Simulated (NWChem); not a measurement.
# One shape, several levels: CHFNSi (SMILES N#C[SiH]F)

Wanted: a comparison of 3 runs (UB3LYP/cc-pVDZ, UB3LYP/jun-cc-pV(D+d)Z, UB3LYP/aug-cc-pVDZ) of CHFNSi. 

The calculation is run with NWChem 7.3.0.

### Step 1. The molecule

The species is CHFNSi (5 atoms), meant as a doublet with charge 0. As SMILES, `N#C[SiH]F`. The coordinates come from a PBE0-D4/def2-TZVP relaxation.

Bond lengths: N1–C2 1.154 Å, C2–Si3 1.837 Å, Si3–F4 1.591 Å, Si3–H5 1.482 Å. Angles: N1–C2–Si3 173.9°, C2–Si3–F4 108.1°, C2–Si3–H5 109.3°, F4–Si3–H5 109.8°.

### Step 2. Energy and one-electron properties at UB3LYP/cc-pVDZ (run 1)

input.nw reads:

```
START input
TITLE "CHFNSi"
memory stack 880 mb heap 220 mb global 1100 mb

GEOMETRY units angstrom noautosym nocenter noautoz
 N        1.347400      -1.164000       1.391300
 C        0.713800      -0.590000       0.616200
 Si      -0.146100       0.297600      -0.743500
 F       -1.590300      -0.347100      -0.917700
 H       -0.274900       1.730000      -0.387600
END

BASIS "ao basis" spherical bse
 N library cc-pVDZ
 C library cc-pVDZ
 Si library cc-pVDZ
 F library cc-pVDZ
 H library cc-pVDZ
END

DFT
 xc b3lyp
 mult 2
 grid fine
 convergence energy 1e-08
 maxiter 100
 mulliken
 noprint "final vectors analysis"
END

PROPERTY
 dipole
 quadrupole
 mulliken
END

TASK dft property
```

Run with:

```console
$ nwchem input.nw > input.out
```

The program printed:

```text
[...]
          Wavefunction type:  spin polarized.
          No. of atoms     :     5
          No. of electrons :    37
[...]
          Charge           :     0
          Spin multiplicity:     2
[...]
          AO basis - number of functions:    65
[...]
              XC Information
              --------------
                         B3LYP Method XC Potential
                     Hartree-Fock (Exact) Exchange  0.200
                        Slater Exchange Functional  0.800 local
                    Becke 1988 Exchange Functional  0.720 non-local
              Lee-Yang-Parr Correlation Functional  0.810
                  VWN I RPA Correlation Functional  0.190 local
[...]
 d= 0,ls=0.0,diis     1   -482.6851120037 -6.13D+02  1.24D-02  2.06D-01     1.4
[...]
 d= 0,ls=0.0,diis    13   -482.7997622381 -4.82D-09  6.75D-07  4.09D-10    12.8
[...]
         Total DFT energy =     -482.799762238103
      One electron energy =     -925.651463045772
           Coulomb energy =      356.176748758991
    Exchange-Corr. energy =      -44.089858674148
 Nuclear repulsion energy =      130.764810722826
[...]
      Total Density - Mulliken Population Analysis
     ---------------------------------------------
    Atom       Charge   Shell Charges
 -----------   ------   -------------------------------------------------------
    1 N    7     7.06   2.01  0.84  0.77  2.20  1.20  0.04
    2 C    6     6.16   2.01  0.71  0.54  2.01  0.83  0.05
    3 Si  14    13.45   2.00  2.03  0.82  0.38  6.01  1.33  0.54  0.33
    4 F    9     9.28   2.01  0.89  1.01  3.35  2.02  0.00
    5 H    1     1.05   0.72  0.32  0.01
[...]
      <S2> =      0.7525 (Exact =     0.7500)
[...]
   Dipole moment        2.7974928723 Debye(s)
             DMX       -0.4371346756 DMXEFC        0.0000000000
             DMY        1.9506452948 DMYEFC        0.0000000000
             DMZ       -1.9570034696 DMZEFC        0.0000000000
   -EFC- dipole         0.0000000000 DEBYE(S)
   Total dipole         2.7974928723 DEBYE(S)
[...]
```

It took 14 s on 1 thread of AMD EPYC 9R45 (Zen 5), shared host; peak memory 0.11 GiB.

Atomic charges (e):

```
atom  Mulliken  Löwdin
  N1    -0.061  +0.040
  C2    -0.160  -0.210
 Si3    +0.550  +0.320
  F4    -0.278  -0.090
  H5    -0.051  -0.060
```

### Step 3. The charge distribution at UB3LYP/jun-cc-pV(D+d)Z (run 2)

chfnsi.nw reads:

```
start chfnsi
title "CHFNSi B3LYP"
memory total 2200 mb
geometry noautosym nocenter noautoz
 N        1.347400      -1.164000       1.391300
 C        0.713800      -0.590000       0.616200
 Si      -0.146100       0.297600      -0.743500
 F       -1.590300      -0.347100      -0.917700
 H       -0.274900       1.730000      -0.387600
end
basis spherical bse
 * library "jun-cc-pV(D+d)Z"
end
dft
 xc b3lyp
 mult 2
 grid fine
 convergence energy 1e-08
 iterations 100
 mulliken
 noprint "final vectors analysis"
end
property
 dipole
 quadrupole
 mulliken
end
task dft property
```

Run with:

```console
$ nwchem chfnsi.nw > chfnsi.out
```

The program printed:

```text
[...]
          Wavefunction type:  spin polarized.
          No. of atoms     :     5
          No. of electrons :    37
[...]
          Charge           :     0
          Spin multiplicity:     2
[...]
          AO basis - number of functions:    86
[...]
              XC Information
              --------------
                         B3LYP Method XC Potential
                     Hartree-Fock (Exact) Exchange  0.200
                        Slater Exchange Functional  0.800 local
                    Becke 1988 Exchange Functional  0.720 non-local
              Lee-Yang-Parr Correlation Functional  0.810
                  VWN I RPA Correlation Functional  0.190 local
[...]
 d= 0,ls=0.0,diis     1   -482.7050702744 -6.13D+02  1.11D-02  2.15D-01     2.1
[...]
 d= 0,ls=0.0,diis    13   -482.8237198037 -5.84D-09  6.79D-07  5.08D-10    19.7
[...]
         Total DFT energy =     -482.823719803657
      One electron energy =     -925.316588679124
           Coulomb energy =      355.781846154118
    Exchange-Corr. energy =      -44.053788001478
 Nuclear repulsion energy =      130.764810722826
[...]
      Total Density - Mulliken Population Analysis
     ---------------------------------------------
    Atom       Charge   Shell Charges
 -----------   ------   -------------------------------------------------------
    1 N    7     7.15   2.01  0.83  0.89  0.13  2.20  1.02  0.02  0.04
    2 C    6     6.01   2.01  0.71  0.59 -0.06  2.02  0.67  0.02  0.05
    3 Si  14    13.60   2.00  2.04  0.80  0.45  0.03  6.01  1.31  0.58  0.01  0.01  0.34
    4 F    9     9.23   2.01  0.89  1.02 -0.01  3.35  1.92  0.05  0.00
    5 H    1     1.02   0.72  0.28  0.01
[...]
      <S2> =      0.7525 (Exact =     0.7500)
[...]
   Dipole moment        3.0142461123 Debye(s)
             DMX       -0.4331178677 DMXEFC        0.0000000000
             DMY        2.1789393875 DMYEFC        0.0000000000
             DMZ       -2.0372313772 DMZEFC        0.0000000000
   -EFC- dipole         0.0000000000 DEBYE(S)
   Total dipole         3.0142461123 DEBYE(S)
[...]
```

It took 20 s on 1 thread of AMD EPYC 9R45 (Zen 5), shared host; peak memory 0.12 GiB.

Atomic charges (e):

```
atom  Mulliken  Löwdin
  N1    -0.149  -0.050
  C2    -0.014  -0.230
 Si3    +0.405  +0.590
  F4    -0.226  -0.330
  H5    -0.016  +0.030
```

### Step 4. The charge distribution at UB3LYP/aug-cc-pVDZ (run 3)

run.nw reads:

```
start run
title "CHFNSi properties"
memory total 2200 mb
charge 0
geometry units angstrom noautosym nocenter noautoz
  N     1.347400   -1.164000    1.391300
  C     0.713800   -0.590000    0.616200
  Si   -0.146100    0.297600   -0.743500
  F    -1.590300   -0.347100   -0.917700
  H    -0.274900    1.730000   -0.387600
end
basis spherical bse
  * library aug-cc-pVDZ
end
dft
  xc b3lyp
  mult 2
  grid fine
  convergence energy 1e-08
  iterations 100
  mulliken
  noprint "final vectors analysis"
end
property
  dipole
  quadrupole
  mulliken
end
task dft property
```

Run with:

```console
$ nwchem run.nw > run.out
```

The program printed:

```text
[...]
          Wavefunction type:  spin polarized.
          No. of atoms     :     5
          No. of electrons :    37
[...]
          Charge           :     0
          Spin multiplicity:     2
[...]
          AO basis - number of functions:   105
[...]
              XC Information
              --------------
                         B3LYP Method XC Potential
                     Hartree-Fock (Exact) Exchange  0.200
                        Slater Exchange Functional  0.800 local
                    Becke 1988 Exchange Functional  0.720 non-local
              Lee-Yang-Parr Correlation Functional  0.810
                  VWN I RPA Correlation Functional  0.190 local
[...]
 d= 0,ls=0.0,diis     1   -482.7050751373 -6.13D+02  1.13D-02  2.16D-01     2.9
[...]
 d= 0,ls=0.0,diis    13   -482.8220299981 -6.50D-09  5.63D-07  4.94D-10    28.9
[...]
         Total DFT energy =     -482.822029998069
      One electron energy =     -925.311602668940
           Coulomb energy =      355.777817788926
    Exchange-Corr. energy =      -44.053055840881
 Nuclear repulsion energy =      130.764810722826
[...]
      Total Density - Mulliken Population Analysis
     ---------------------------------------------
    Atom       Charge   Shell Charges
 -----------   ------   -------------------------------------------------------
    1 N    7     7.17   2.02  0.83  0.91  0.14  2.21  0.98  0.03  0.04  0.02
    2 C    6     6.04   2.02  0.71  0.65 -0.03  2.03  0.60  0.00  0.05  0.01
    3 Si  14    13.53   2.00  2.05  0.77  0.47  0.03  6.02  1.29  0.60  0.01  0.31  0.00
    4 F    9     9.56   2.01  0.89  1.03  0.15  3.34  2.01  0.12  0.00  0.02
    5 H    1     0.70   0.73 -0.03 -0.02  0.01  0.00
[...]
      <S2> =      0.7526 (Exact =     0.7500)
[...]
   Dipole moment        3.0325526620 Debye(s)
             DMX       -0.5909763471 DMXEFC        0.0000000000
             DMY        2.1298011541 DMYEFC        0.0000000000
             DMZ       -2.0763115491 DMZEFC        0.0000000000
   -EFC- dipole         0.0000000000 DEBYE(S)
   Total dipole         3.0325526620 DEBYE(S)
[...]
```

Wall time 30 s (1 thread of AMD EPYC 9R45 (Zen 5), shared host); peak memory 0.12 GiB.

Atomic charges (e):

```
atom  Mulliken  Löwdin
  N1    -0.168  -0.010
  C2    -0.036  -0.350
 Si3    +0.470  +0.780
  F4    -0.564  -0.300
  H5    +0.299  -0.120
```

### Step 5. All runs side by side

```
run                   level  energy (Eh)  dipole moment (D)   ⟨S²⟩  wall time
  1          UB3LYP/cc-pVDZ  -482.799762               2.80  0.752       14 s
  2  UB3LYP/jun-cc-pV(D+d)Z  -482.823720               3.01  0.752       20 s
  3      UB3LYP/aug-cc-pVDZ  -482.822030               3.03  0.753       30 s
```

### Step 6. What came out

```
            quantity          value
 run 3: total energy  -482.82203 Eh
run 3: dipole moment         3.03 D
         run 3: ⟨S²⟩          0.753
```

The dipole moment (its size) runs from 2.80 D (UB3LYP/cc-pVDZ) to 3.03 D (UB3LYP/aug-cc-pVDZ). All runs together took 64 s, the longest 30 s.
